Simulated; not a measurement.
Run this with the program through its Python package and show what comes out.

`energy.py`
```python
"""Electronic structure of the CH5BClNOSi molecule."""

from dataclasses import dataclass
from pathlib import Path

import dft
import numpy as np


@dataclass(frozen=True)
class RunConfig:
    basis_set: str = "cc-pVDZ"
    functional: str = "HF"


settings = RunConfig()

geometry_ang = [
    ("N", [-1.3393, -1.1164, 0.9448]),
    ("C", [-1.0418, 0.2378, 0.4968]),
    ("O", [-1.4945, 1.2478, 1.1111]),
    ("Si", [0.1496, 0.4869, -0.9545]),
    ("B", [1.9153, 0.1966, -0.4135]),
    ("Cl", [2.6409, 1.2788, 0.9232]),
    ("H", [-1.0015, -1.9106, 0.4337]),
    ("H", [-1.969, -1.1865, 1.7561]),
    ("H", [-0.076, 1.8576, -1.4345]),
    ("H", [-0.2664, -0.4957, -1.9744]),
    ("H", [2.548, -0.6533, -0.8683]),
]
system = dft.Crystal.molecule()
for symbol, xyz in geometry_ang:
    system = system.atom(symbol, xyz)

calculation = system.calculation()
calculation = calculation.basis(gaussian=settings.basis_set)
calculation = calculation.functional(settings.functional)
calculation = calculation.forces()
calculation = calculation.orbitals()
out = calculation.run(threads=1, backend="cpu", runs_dir="runs")
report = out.report

print(f"E = {report['free_energy_ev']:.6f} eV = {report['free_energy_ev'] / 27.211386246:.7f} Ha")
print("converged:", report["converged"], " doubts:", report["published_state_doubts"] or "none")

state = report["mean_field"]["state"]
print(f"mean field: {state['energy']['hartree']:.7f} Ha, <S^2> = {abs(state['spin_squared']):.4f}, stability: {state.get('stability', {}).get('kind')}")

symbols = [site.symbol for site in system.cartesian_sites]
forces = np.array(report["forces_ev_ang"])
print("largest force", round(float(np.linalg.norm(forces, axis=1).max()), 4), "eV/A, rms", round(float(np.sqrt((forces ** 2).mean())), 4))

charges = report["charge_distribution"]
dipole = np.array(charges["dipole_moment_e_ang"]) * 4.803205
print("dipole (D): {:.3f} {:.3f} {:.3f}, length {:.3f}".format(*dipole, np.linalg.norm(dipole)))
print("atom  Mulliken   Lowdin")
for symbol, m, l in zip(symbols, charges["mulliken_charges_e"], charges["lowdin_charges_e"]):
    print(f"{symbol:4s} {m:9.3f} {l:8.3f}")

lines = Path(report["orbitals_path"]).read_text().splitlines()
field_of = lambda key: [line.split("=")[1].strip() for line in lines if line.startswith(key)]
orbitals = [(27.211386 * float(e), s, float(n)) for e, s, n in zip(field_of("Ene="), field_of("Spin="), field_of("Occup="))]
homo = max(e for e, _, n in orbitals if n > 0.5)
lumo = min(e for e, _, n in orbitals if n < 0.5)
for e, spin, n in sorted(orbitals):
    if homo - 10 < e < lumo + 5:
        print(f"{spin:6s} {e:10.3f} eV  occupation {n:.0f}")
```

```console
$ python energy.py
E = -25666.254141 eV = -943.2174425 Ha
converged: True  doubts: none
mean field: -943.2174425 Ha, <S^2> = 0.0000, stability: minimum
largest force 5.6795 eV/A, rms 1.8518
dipole (D): 0.756 -3.966 -2.293, length 4.643
atom  Mulliken   Lowdin
N       -0.312    0.161
C        0.198   -0.233
O       -0.417   -0.009
Si       0.545    0.261
B        0.116   -0.359
Cl      -0.208    0.287
H        0.132   -0.008
H        0.152    0.014
H       -0.071   -0.032
H       -0.115   -0.059
H       -0.019   -0.022
Alpha     -20.694 eV  occupation 2
Alpha     -19.520 eV  occupation 2
Alpha     -18.218 eV  occupation 2
Alpha     -17.026 eV  occupation 2
Alpha     -15.464 eV  occupation 2
Alpha     -15.059 eV  occupation 2
Alpha     -14.760 eV  occupation 2
Alpha     -13.614 eV  occupation 2
Alpha     -13.508 eV  occupation 2
Alpha     -12.916 eV  occupation 2
Alpha     -11.760 eV  occupation 2
Alpha     -11.094 eV  occupation 2
Alpha     -10.876 eV  occupation 2
Alpha       0.601 eV  occupation 0
Alpha       3.585 eV  occupation 0
Alpha       4.138 eV  occupation 0
Alpha       4.539 eV  occupation 0
Alpha       5.432 eV  occupation 0
```

Total energies depend on the basis set; only differences at equal settings carry meaning. The geometry is a force-field or estimated start, not a minimum of this method, and the basis set is short of its limit. The Löwdin charges here are taken after orthogonalising the functions within each atom; they differ from plain Löwdin charges, and their signs can be unphysical. Alpha marks a spatial orbital of a restricted run, filled by both spins. Levels such as HOMO and LUMO are orbital energies: in Hartree-Fock the gap is too wide and the LUMO hangs on the basis. It ran for 3.7 s on 1 thread of Arm Neoverse V2, on a shared host, peak memory 0.3 GiB.

(Lines on the test bed's own set-up are left out of the output.)
